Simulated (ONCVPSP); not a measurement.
# Ac: generating and testing an ONCV potential

Task: generate the file, and judge it by its errors in other configurations, its logarithmic derivatives, its ghosts and its cutoff.

Program: ONCVPSP 4.0.1. Reference atom: PBE, scalar-relativistic, spherical and spin-unpolarised. All values are calculated.

## (1) Settings

The settings as typed:

| Quantity | Value |
| --- | --- |
| element | actinium (Ac, Z = 89) |
| type | optimised norm-conserving Vanderbilt (ONCV) |
| frozen core | [Xe] 4f14 5d10 |
| valence charge | 11 |
| reference configuration | 6s2 6p6 6d1 7s1.75 (charge +0.25) |
| partial waves | 6s+7s: rc 2.80 bohr, ncon 5, nbas 9, qcut 5.2 1/bohr, 2 projectors; 6p: rc 2.80 bohr, ncon 4, nbas 8, qcut 4.5 1/bohr, 2 projectors, debl 1.9 Ha; 6d: rc 2.80 bohr, ncon 5, nbas 8, qcut 3.5 1/bohr, 2 projectors, debl 1.6 Ha; f scattering state at 0.46 Ha: rc 2.95 bohr, ncon 4, nbas 8, qcut 4.4 1/bohr, 2 projectors, debl 0.9 Ha |
| local potential | polynomial inside 2.05 bohr (lpopt 4, dvloc0 0 Ha) |
| core correction | Teter function, fcfact 2.75, rcfact 1.45 |

The nodes and maxima of the atom's own shells, from an earlier all-electron run, set the scale for the radii.

All-electron outer shells of the reference configuration (PBE, scalar-relativistic, ld1.x):

| shell | level (eV) | outermost node (bohr) | outermost maximum (bohr) |
| --- | --- | --- | --- |
| 6s | -41.93 | 0.84 | 1.45 |
| 6p | -21.46 | 0.95 | 1.75 |
| 7s | -5.07 | 1.90 | 3.71 |
| 6d | -3.47 | 1.17 | 2.62 |
| 7p | -2.11 | 2.39 | 5.07 |
| 5f | -1.27 | 0.47 | 1.27 |

## (2) Generating the potential

Input file Ac.dat:

```
# ATOM AND REFERENCE CONFIGURATION
# atsym  z   nc   nv     iexc    psfile
  Ac 89.00   13    4        4      upf
#
#   n    l    f
    1    0    2.00
    2    0    2.00
    2    1    6.00
    3    0    2.00
    3    1    6.00
    3    2   10.00
    4    0    2.00
    4    1    6.00
    4    2   10.00
    4    3   14.00
    5    0    2.00
    5    1    6.00
    5    2   10.00
    6    0    2.00
    6    1    6.00
    6    2    1.00
    7    0    1.75
#
# PSEUDOPOTENTIAL AND OPTIMIZATION
# lmax
    3
#
#   l,   rc,      ep,       ncon, nbas, qcut
    0    2.80    0.00    5    9    5.20
    1    2.80    0.00    4    8    4.50
    2    2.80    0.00    5    8    3.50
    3    2.95    0.46    4    8    4.40
#
# LOCAL POTENTIAL
# lloc, lpopt,  rc(5),   dvloc0
    4    4    2.05    0.00
#
# VANDERBILT-KLEINMAN-BYLANDER PROJECTORs
# l, nproj, debl
    0    2    3.80
    1    2    1.90
    2    2    1.60
    3    2    0.90
#
# MODEL CORE CHARGE
# icmod, fcfact, rcfact
    3    2.75    1.45
#
# LOG DERIVATIVE ANALYSIS
# epsh1, epsh2, depsh
   -3.00    5.00    0.02
#
# OUTPUT GRID
# rlmax, drl
    6.00    0.01
#
# TEST CONFIGURATIONS
# ncnf
    4
# nvcnf
#   n    l    f
    4
    6    0    2.00
    6    1    6.00
    6    2    1.00
    7    0    2.00
#
    4
    6    0    2.00
    6    1    6.00
    6    2    1.00
    7    0    1.00
#
    4
    6    0    2.00
    6    1    6.00
    6    2    1.00
    7    0    0.00
#
    4
    6    0    1.00
    6    1    6.00
    6    2    1.00
    7    0    2.00
#
```

Launch:

```bash
$ oncvpsp.x < Ac.dat > Ac.out
```

Output in Ac.out (without the consistency checks and plot data):

```text
ONCVPSP  (Optimized Norm-Conservinng Vanderbilt PSeudopotential)
scalar-relativistic version 4.0.1

#   n    l    f        energy (Ha)
    1    0    2.00    -3.9368094E+03
    2    0    2.00    -7.2679633E+02
    2    1    6.00    -6.1001261E+02
    3    0    2.00    -1.8127665E+02
    3    1    6.00    -1.4858808E+02
    3    2   10.00    -1.1886065E+02
    4    0    2.00    -4.5080942E+01
    4    1    6.00    -3.4394836E+01
    4    2   10.00    -2.3173991E+01
    4    3   14.00    -1.1102395E+01
    5    0    2.00    -9.7067704E+00
    5    1    6.00    -6.4856275E+00
    5    2   10.00    -2.9942148E+00
    6    0    2.00    -1.5409844E+00
    6    1    6.00    -7.8874972E-01
    6    2    1.00    -1.2759944E-01
    7    0    1.75    -1.8637773E-01

Reference configufation results
  iterations    24
  all-electron total energy (Ha)   -2.57038353D+04

Begin loop to  construct optimized pseudo wave functions
and semi-local pseudopoentials for all angular momenta

Calculating optimized projector #   1

 for l=   0

    Fraction of norm inside rc  0.978388
    Optimizing pswf for qcut=   5.21 a_B^-1,  ecut=  13.56 Ha
    Residual kinetic energy error=  7.87D-07 Ha

    Energy error per electron        Cutoff
         Ha          eV             Ha
         0.01000     0.27211        6.78
         0.00100     0.02721        8.98
         0.00010     0.00272       10.71
         0.00001     0.00027       12.06

Calculating optimized projector #   2

 for l=   0

    Fraction of norm inside rc  0.126591
    Optimizing pswf for qcut=   5.21 a_B^-1,  ecut=  13.56 Ha
    Residual kinetic energy error=  7.20D-07 Ha

    Energy error per electron        Cutoff
         Ha          eV             Ha
         0.01000     0.27211        5.45
         0.00100     0.02721        8.33
         0.00010     0.00272       10.42
         0.00001     0.00027       11.93

   Wellstate for l =  1  n =  8
     eigenvalue =   1.1113
     asymptotic potential =   1.6113
     half-point radius =  4.8791

Calculating optimized projector #   1

 for l=   1

    Fraction of norm inside rc  0.892612
    Optimizing pswf for qcut=   4.49 a_B^-1,  ecut=  10.09 Ha
    Residual kinetic energy error=  3.86D-06 Ha

    Energy error per electron        Cutoff
         Ha          eV             Ha
         0.01000     0.27211        2.85
         0.00100     0.02721        5.17
         0.00010     0.00272        7.99
         0.00001     0.00027        9.45

Calculating optimized projector #   2

 for l=   1

    Fraction of norm inside rc  0.207297
    Optimizing pswf for qcut=   4.49 a_B^-1,  ecut=  10.09 Ha
    Residual kinetic energy error=  9.66D-05 Ha

    Energy error per electron        Cutoff
         Ha          eV             Ha
         0.01000     0.27211        3.85
         0.00100     0.02721        7.54
         0.00010     0.00272       10.06
         0.00001     0.00027       29.21

   Wellstate for l =  2  n =  8
     eigenvalue =   1.4724
     asymptotic potential =   1.9724
     half-point radius =  5.1780

Calculating optimized projector #   1

 for l=   2

    Fraction of norm inside rc  0.380463
    Optimizing pswf for qcut=   3.50 a_B^-1,  ecut=   6.11 Ha
    Residual kinetic energy error=  1.53D-04 Ha

    Energy error per electron        Cutoff
         Ha          eV             Ha
         0.01000     0.27211        2.63
         0.00100     0.02721        3.77
         0.00010     0.00272        7.75
         0.00001     0.00027       24.94

Calculating optimized projector #   2

 for l=   2

    Fraction of norm inside rc  0.159895
    Optimizing pswf for qcut=   3.50 a_B^-1,  ecut=   6.11 Ha
    Residual kinetic energy error=  3.87D-04 Ha

    Energy error per electron        Cutoff
         Ha          eV             Ha
         0.01000     0.27211        3.80
         0.00100     0.02721        4.77
         0.00010     0.00272       13.44
         0.00001     0.00027       30.95

WARNING wellstate: localized bound state found for n= 5 l= 3
WARNING this state with energy -0.04683388
WARNING will be used for the first projector

   Wellstate for l =  3  n =  7
     eigenvalue =   0.8532
     asymptotic potential =   1.3532
     half-point radius =  6.4643

Calculating optimized projector #   1

 for l=   3

    Fraction of norm inside rc  0.818677
    Optimizing pswf for qcut=   4.40 a_B^-1,  ecut=   9.67 Ha
    Residual kinetic energy error=  3.15D-03 Ha

    Energy error per electron        Cutoff
         Ha          eV             Ha
         0.01000     0.27211        8.79
         0.00100     0.02721       18.48
         0.00010     0.00272       31.04
         0.00001     0.00027       44.69

Calculating optimized projector #   2

 for l=   3

    Fraction of norm inside rc  0.196995
    Optimizing pswf for qcut=   4.40 a_B^-1,  ecut=   9.67 Ha
    Residual kinetic energy error=  1.49D-02 Ha

    Energy error per electron        Cutoff
         Ha          eV             Ha
         0.01000     0.27211       10.19
         0.00100     0.02721       30.76
         0.00010     0.00272       39.17
         0.00001     0.00027       45.89

Construct Vanderbilt / Kleinmman-Bylander projectors

B matrix Hermiticity error, ll=   0
   1   2    1.1487E-04

  Orthonormal projector coefficients  4.1103E+00  4.1982E-01

B matrix Hermiticity error, ll=   1
   1   2   -1.7651E-04

  Orthonormal projector coefficients  2.5310E+00  5.5686E-01

B matrix Hermiticity error, ll=   2
   1   2   -8.7470E-05

  Orthonormal projector coefficients  1.9674E+00  3.8753E-01

B matrix Hermiticity error, ll=   3
   1   2   -7.6591E-05

  Orthonormal projector coefficients -2.9382E+00 -1.3485E+00

Model core correction analysis
  based on d2Exc/dn_idn_j

d2excae - all-electron derivatives

   -2.399346D-02   -1.916715D-02   -5.057392D-03   -1.661494D-03
   -1.916707D-02   -2.097545D-02   -1.008282D-02   -3.413980D-03
   -5.057148D-03   -1.008259D-02   -1.733591D-02   -1.694621D-02
   -1.661084D-03   -3.412727D-03   -1.694281D-02   -2.372479D-02

d2excps - pseudofunction derivatives with no core correction

   -3.524824D-02   -2.500801D-02   -6.232448D-03   -2.883990D-03
   -2.500941D-02   -2.299637D-02   -1.048777D-02   -4.134785D-03
   -6.232427D-03   -1.048750D-02   -1.741918D-02   -1.707387D-02
   -2.883896D-03   -4.133539D-03   -1.707049D-02   -2.389199D-02

rms 2nd derivative error    3.589822E-03

rmatch, rhocmatch    1.3983    2.5477

Teter function model core charge with specified parameters

d2excps - pseudofunction derivatives with core correction

   -2.432612D-02   -1.895139D-02   -5.523971D-03   -1.949006D-03
   -1.895145D-02   -1.930570D-02   -9.952943D-03   -3.686497D-03
   -5.523752D-03   -9.952728D-03   -1.723553D-02   -1.697823D-02
   -1.948637D-03   -3.685278D-03   -1.697477D-02   -2.372607D-02

rms 2nd derivative error    4.865025E-04

Pseudoatom total energy  -30.029959

Diagnostic tests using Vanderbilt-Kleinman-Bylander pseudopotentials
  1 or more projectors used as specified by nproj input data

   l    rcore       rmatch      e in        delta e   norm test  slope test

   0   2.8154622   2.9009457  -1.5409844   0.0000009   1.0001174   1.0001086
   0   2.8154622   2.9009457  -0.1863777   0.0000007   1.0000206   1.0000162

   1   2.8154622   2.9009457  -0.7887497  -0.0000003   1.0000698   1.0000722
   1   2.8154622   2.9009457   1.1112503   0.0000141   1.0001425   1.0001425

   2   2.8154622   2.9009457  -0.1275994   0.0000006   1.0000243   1.0000284
   2   2.8154622   2.9009457   1.4724006   0.0000136   1.0001881   1.0001881

   3   2.9534767   3.0431506  -0.0468339  -0.0000009   1.0000907   1.0000805
   3   2.9534767   3.0431506   0.8531661   0.0000089   1.0001059   1.0001059

 Testing for bound ghosts
   n   l    E NL Schr. Eq   E Basis Diag.   E Cutoff

   1   0       -1.540983       -1.540983     44.39
   2   0       -0.186377       -0.180543     44.39

   2   1       -0.788750       -0.788749     38.36

   3   2       -0.127599       -0.124678     43.33

   4   3       -0.046835       -0.046105     44.59

 Testing for highly-localized positive-energy ghosts
       l    <radius>/rc     E Basis Diag.   E Cutoff

       0        0.901316        4.055685     44.39  WARNING - GHOST(+)

Test configuration 0

   n   l     f        eae           eps        diff
   1   0  2.0000-3936.80941587
   2   0  2.0000 -726.79633078
   2   1  6.0000 -610.01261291
   3   0  2.0000 -181.27664617
   3   1  6.0000 -148.58807923
   3   2 10.0000 -118.86065453
   4   0  2.0000  -45.08094158
   4   1  6.0000  -34.39483579
   4   2 10.0000  -23.17399067
   4   3 14.0000  -11.10239479
   5   0  2.0000   -9.70677039
   5   1  6.0000   -6.48562746
   5   2 10.0000   -2.99421485
   6   0  2.0000   -1.54098435   -1.54098347    8.82D-07
   6   1  6.0000   -0.78874972   -0.78875001   -2.87D-07
   6   2  1.0000   -0.12759944   -0.12759887    5.70D-07
   7   0  1.7500   -0.18637773   -0.18637708    6.51D-07

    Total energies and differences
      AE_ref= -2.57038353D+04  AE_tst= -2.57038353D+04  dif=  0.00D+00
      PS_ref= -3.00299587D+01  PS_tst= -3.00299587D+01  dif= -2.17D-13
      PSP excitation error=  2.17D-13

Test configuration 1

   n   l     f        eae           eps        diff
   1   0  2.0000-3936.75964276
   2   0  2.0000 -726.74668647
   2   1  6.0000 -609.96296862
   3   0  2.0000 -181.22699204
   3   1  6.0000 -148.53842503
   3   2 10.0000 -118.81100840
   4   0  2.0000  -45.03128508
   4   1  6.0000  -34.34518221
   4   2 10.0000  -23.12434158
   4   3 14.0000  -11.05274549
   5   0  2.0000   -9.65715540
   5   1  6.0000   -6.43603385
   5   2 10.0000   -2.94468589
   6   0  2.0000   -1.49158693   -1.49148205    1.05D-04
   6   1  6.0000   -0.73944880   -0.73944174    7.06D-06
   6   2  1.0000   -0.08277037   -0.08279355   -2.32D-05
   7   0  2.0000   -0.14497874   -0.14496504    1.37D-05

    Total energies and differences
      AE_ref= -2.57038353D+04  AE_tst= -2.57038766D+04  dif= -4.14D-02
      PS_ref= -3.00299587D+01  PS_tst= -3.00713436D+01  dif= -4.14D-02
      PSP excitation error=  1.20D-05

Test configuration 2

   n   l     f        eae           eps        diff
   1   0  2.0000-3936.97444227
   2   0  2.0000 -726.96091656
   2   1  6.0000 -610.17719622
   3   0  2.0000 -181.44124361
   3   1  6.0000 -148.75267554
   3   2 10.0000 -119.02522792
   4   0  2.0000  -45.24551349
   4   1  6.0000  -34.55939204
   4   2 10.0000  -23.33852785
   4   3 14.0000  -11.26693063
   5   0  2.0000   -9.87109469
   5   1  6.0000   -6.64983989
   5   2 10.0000   -3.15813610
   6   0  2.0000   -1.70407783   -1.70443426   -3.56D-04
   6   1  6.0000   -0.95085297   -0.95088096   -2.80D-05
   6   2  1.0000   -0.27369279   -0.27360826    8.45D-05
   7   0  1.0000   -0.31870128   -0.31877428   -7.30D-05

    Total energies and differences
      AE_ref= -2.57038353D+04  AE_tst= -2.57036466D+04  dif=  1.89D-01
      PS_ref= -3.00299587D+01  PS_tst= -2.98412210D+01  dif=  1.89D-01
      PSP excitation error= -7.63D-05

Test configuration 3

   n   l     f        eae           eps        diff
   1   0  2.0000-3937.22573634
   2   0  2.0000 -727.21147405
   2   1  6.0000 -610.42774363
   3   0  2.0000 -181.69177052
   3   1  6.0000 -149.00319744
   3   2 10.0000 -119.27572272
   4   0  2.0000  -45.49592035
   4   1  6.0000  -34.80975974
   4   2 10.0000  -23.58885545
   4   3 14.0000  -11.51725124
   5   0  2.0000  -10.12084807
   5   1  6.0000   -6.89931924
   5   2 10.0000   -3.40697541
   6   0  2.0000   -1.95050922   -1.95150850   -9.99D-04
   6   1  6.0000   -1.19388860   -1.19401614   -1.28D-04
   6   2  1.0000   -0.49092224   -0.49073189    1.90D-04

    Total energies and differences
      AE_ref= -2.57038353D+04  AE_tst= -2.57032332D+04  dif=  6.02D-01
      PS_ref= -3.00299587D+01  PS_tst= -2.94275178D+01  dif=  6.02D-01
      PSP excitation error= -3.56D-04

Test configuration 4

   n   l     f        eae           eps        diff
   1   0  2.0000-3937.20381601
   2   0  2.0000 -727.18614182
   2   1  6.0000 -610.40238137
   3   0  2.0000 -181.66567303
   3   1  6.0000 -148.97706146
   3   2 10.0000 -119.24955431
   4   0  2.0000  -45.46860280
   4   1  6.0000  -34.78216248
   4   2 10.0000  -23.56099325
   4   3 14.0000  -11.48927636
   5   0  2.0000  -10.08803324
   5   1  6.0000   -6.86439454
   5   2 10.0000   -3.36551185
   6   0  1.0000   -1.86302397   -1.86993760   -6.91D-03
   6   1  6.0000   -1.08075148   -1.08511238   -4.36D-03
   6   2  1.0000   -0.34593882   -0.34420171    1.74D-03
   7   0  2.0000   -0.36424599   -0.36469320   -4.47D-04

    Total energies and differences
      AE_ref= -2.57038353D+04  AE_tst= -2.57022051D+04  dif=  1.63D+00
      PS_ref= -3.00299587D+01  PS_tst= -2.83956374D+01  dif=  1.63D+00
      PSP excitation error= -4.16D-03
```

Wall time 5.5 s (1 thread, shared host).

The projector energies used in the f channel were -0.047, 0.853 Ha; the program set a typed value aside.

Partial waves on a coarse radial grid (AE all-electron, PS pseudo):

```tsv
r (bohr)	6d AE	6d PS	6p AE	6p PS
0.148	-0.0324	0.0005	-0.1314	0.0133
0.295	0.1603	0.0039	0.2894	0.0519
0.443	-0.0053	0.0133	-0.1036	0.1142
0.590	-0.1926	0.0314	-0.4202	0.1955
0.738	-0.2600	0.0598	-0.3852	0.2918
0.885	-0.2194	0.0980	-0.1362	0.3955
1.033	-0.1167	0.1450	0.1700	0.5005
1.180	0.0084	0.1978	0.4384	0.5977
1.328	0.1341	0.2553	0.6387	0.6814
1.475	0.2469	0.3150	0.7650	0.7444
1.623	0.3430	0.3753	0.8290	0.7840
1.770	0.4199	0.4323	0.8437	0.7982
1.918	0.4795	0.4829	0.8232	0.7884
2.065	0.5228	0.5234	0.7794	0.7579
2.213	0.5528	0.5528	0.7214	0.7107
2.360	0.5712	0.5712	0.6567	0.6527
2.508	0.5806	0.5806	0.5897	0.5887
2.655	0.5827	0.5827	0.5244	0.5242
2.802	0.5791	0.5791	0.4625	0.4624
2.950	0.5712	0.5712	0.4049	0.4048
3.098	0.5599	0.5599	0.3525	0.3525
3.245	0.5462	0.5462	0.3059	0.3058
3.393	0.5306	0.5306	0.2642	0.2642
3.540	0.5138	0.5138	0.2277	0.2277
3.688	0.4960	0.4960	0.1955	0.1955
3.835	0.4776	0.4776	0.1677	0.1677
```

Densities times 4π (e/bohr³); a dash where the program caps the true core:

```tsv
r (bohr)	pseudo valence	true core	model core
0.148	0.3446	–	6.889
0.443	0.9003	–	6.021
0.738	1.784	–	4.583
1.033	2.476	–	3.016
1.328	2.54	3.729	1.693
1.623	2.044	0.7454	0.7929
1.918	1.373	0.1473	0.2989
2.213	0.8192	0.0292	0.08484
2.508	0.4635	0.005827	0.01564
2.802	0.2677	0.001179	0.001163
3.098	0.1648	0.000238	1.887e-05
3.393	0.1094	4.891e-05	0.0001475
3.688	0.07676	1.015e-05	5.537e-05
```

## (3) The configuration tests of the same run

Energies count from the reference configuration 6s2 6p6 6d1 7s1.75; the error is all-electron less pseudo.

```tsv
valence configuration	charge	ΔE all-electron (eV)	error AE − PS (meV)
6s2 6p6 6d1 7s2	0	-1.126	+0.3
6s2 6p6 6d1 7s1	+1	5.134	-2.1
6s2 6p6 6d1 7s0	+2	16.384	-9.7
6s1 6p6 6d1 7s2	+1	44.359	-113
```

## (4) Does it scatter like the atom?

Taken from the files of the generation run. The phase is arctan(r·R′/R) of the radial function R, unwrapped, with energies in Ha. A pole is an energy at which the radial function vanishes at the test radius. The pseudo phase is shifted by a multiple of π to meet the all-electron one at the reference energy. Levels narrower than the energy grid can be missing from the poles. The last column is the largest difference on the grid between −0.5 and +0.5 Ha.

```tsv
channel	radius (bohr)	reference (Ha)	poles AE	poles PS	window around the reference with phases within 0.05 rad (Ha)	largest difference near zero (rad)
s	2.85	-0.19	-1.45, 1.86	-1.45, 1.84, 4.20	below 3.0	0.000
p	2.85	-0.79	-0.53, 2.86	-0.53, 2.79	below 3.6	0.001
d	2.85	-0.13	0.68, 4.33	0.68, 3.97	below 4.3	0.001
f	2.99	-0.05	0.08, 2.14	0.08, 2.21	below 2.8	0.001
```

Phases (rad) along the scan:

```tsv
E (Ha)	p AE	p PS	s AE	s PS
-2.98	1.377	1.377	1.367	1.367
-2.54	1.349	1.349	1.330	1.330
-2.10	1.304	1.303	1.248	1.248
-1.66	1.210	1.210	-0.087	-0.087
-1.22	0.826	0.825	-1.744	-1.744
-0.78	-1.312	-1.312	-1.916	-1.916
-0.34	-1.669	-1.670	-2.251	-2.251
0.10	-1.860	-1.861	-3.523	-3.523
0.54	-2.296	-2.297	-4.345	-4.346
0.98	-3.849	-3.850	-4.555	-4.556
1.42	-4.418	-4.418	-4.650	-4.652
1.86	-4.573	-4.574	-4.712	-4.715
2.30	-4.649	-4.652	-4.766	-4.772
2.74	-4.700	-4.707	-4.828	-4.849
3.18	-4.744	-4.761	-4.932	-5.050
3.62	-4.790	-4.846	-5.252	-7.210
4.06	-4.857	-5.333	-6.960	-7.790
4.50	-4.999	-7.654	-7.569	-8.014
4.94	-5.696	-7.810	-7.703	-10.099
```

## (5) Plane-wave cutoff and ghosts

Read off the output, the cutoffs (Ha) at which the residual kinetic energy of the hardest occupied pseudo-wave falls to 1 and 0.1 mHa per electron: 9.0 Ha and 11 Ha.

The program's own ghost test: no bound ghost flagged; GHOST(+) flagged for s at 110.4 eV.

Cutoff (Ha) at which the first wave of each channel reaches a given error (Ha per electron):

```tsv
error	s	p	d	f
1.0e-02	6.8	2.9	2.6	8.8
3.2e-03	8.0	3.6	3.2	9.8
1.0e-03	9.0	5.2	3.8	18.5
3.2e-04	10.0	6.9	4.3	28.4
1.0e-04	10.7	8.0	7.7	31.0
3.2e-05	11.4	8.7	21.0	35.6
1.0e-05	12.1	9.5	24.9	44.7
```

## (6) Summary of results

| quantity | value |
| --- | --- |
| cutoffs for 1 and 0.1 mHa per electron, occupied waves | 9.0 Ha and 11 Ha |
| bound ghosts | none found |
| GHOST(+) flags | s at 110 eV |
| largest test error (AE − PS) | -113 meV, for 6s1 6p6 6d1 7s2 |
| largest phase difference near zero energy, channels read | 0.001 rad |
| rms error of d²Exc/dn², without and with the model core | 3.59 and 0.49 mHa |
| projector energies reset by the program | f: -0.047, 0.853 Ha |

What this shows: By total energies transferability is fair for so large an energy: the largest error is 113 meV on 44.4 eV, for 6s1 6p6 6d1 7s2. By its cutoff, 9.0 Ha for the looser tolerance, it is soft on the atom at that tolerance. That counts occupied waves only; other projectors can need more. It is free of bound ghosts as far as tested. Near zero energy the phases of the channels with partial waves agree within 0.001 rad. The program also flags highly localised states, GHOST(+) (s). All of this concerns the isolated atom, not yet a solid.
